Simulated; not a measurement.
# LiCNO: the cost of one run

Method: DFT PBEsol, scalar-relativistic, plane waves, PAW.

## (1) The system as given

The structure is trigonal, space group R3m (No. 160). Conventional cell: a = 3.288 Å, b = 3.288 Å, c = 14.286 Å, α = 90.00°, β = 90.00°, γ = 120.00°. Around Li (site symmetry 3m) lie 3 N at 2.18 Å and 3 O at 2.28 Å. C (site symmetry 3m) has 1 N at 1.19 Å and 1 O at 1.23 Å as nearest neighbours. Around N (site symmetry 3m) lie 1 C at 1.19 Å. Around O (site symmetry 3m) lie 1 C at 1.23 Å.

Structure file:

```
CELL_PARAMETERS angstrom
1.64399 0.94916 4.76205
-1.64399 0.94916 4.76205
0.00000 -1.89831 4.76205
ATOMIC_POSITIONS crystal
Li 0.00526 0.00526 0.00526
C 0.49746 0.49746 0.49746
N 0.41396 0.41396 0.41396
O 0.58332 0.58332 0.58332
```

The structure comes from the Materials Project (structure only).

## (2) A distortion that keeps the symmetry

The change: strain xx, yy, zz, yz, xz, xy = -1.2, -1.2, +0.3, +0.0, +0.0, +0.0 %; atoms moved by 0.06 Å root mean square, at most 0.10 Å.

input.yaml

```yaml
crystal:
  lattice:
    - [1.6239644046, 0.9375962861, 4.7754829209]
    - [-1.6239644046, 0.9375962861, 4.7754829209]
    - [0.0, -1.8751925722, 4.7754829209]
  atoms:
    - { symbol: Li, position: [0.003599202, 0.003599202, 0.003599202] }
    - { symbol: C, position: [0.5046914117, 0.5046914117, 0.5046914117] }
    - { symbol: "N", position: [0.4110612691, 0.4110612691, 0.4110612691] }
    - { symbol: O, position: [0.5806481171, 0.5806481171, 0.5806481171] }
basis:
  ecutwfc: 420
kpoints:
  mp_grid: { grid: [9, 9, 9] }
hamiltonian:
  xc: pbesol
scf:
  occupations: { method: gaussian, width: 0.02 }
output:
  forces: true
  stress: true
  eigenvalues: true
  populations: true
```

Run with:

```console
$ dft run input.yaml --threads 1 --pin off --max-ram 1331MiB --backend cpu --events-out ev --progress --plain --runs-dir out
```

Q: Estimate wall time and peak memory on 1 thread of an x86-64 CPU, shared host.

About 4.8 s, with a peak of 0.41 GiB.
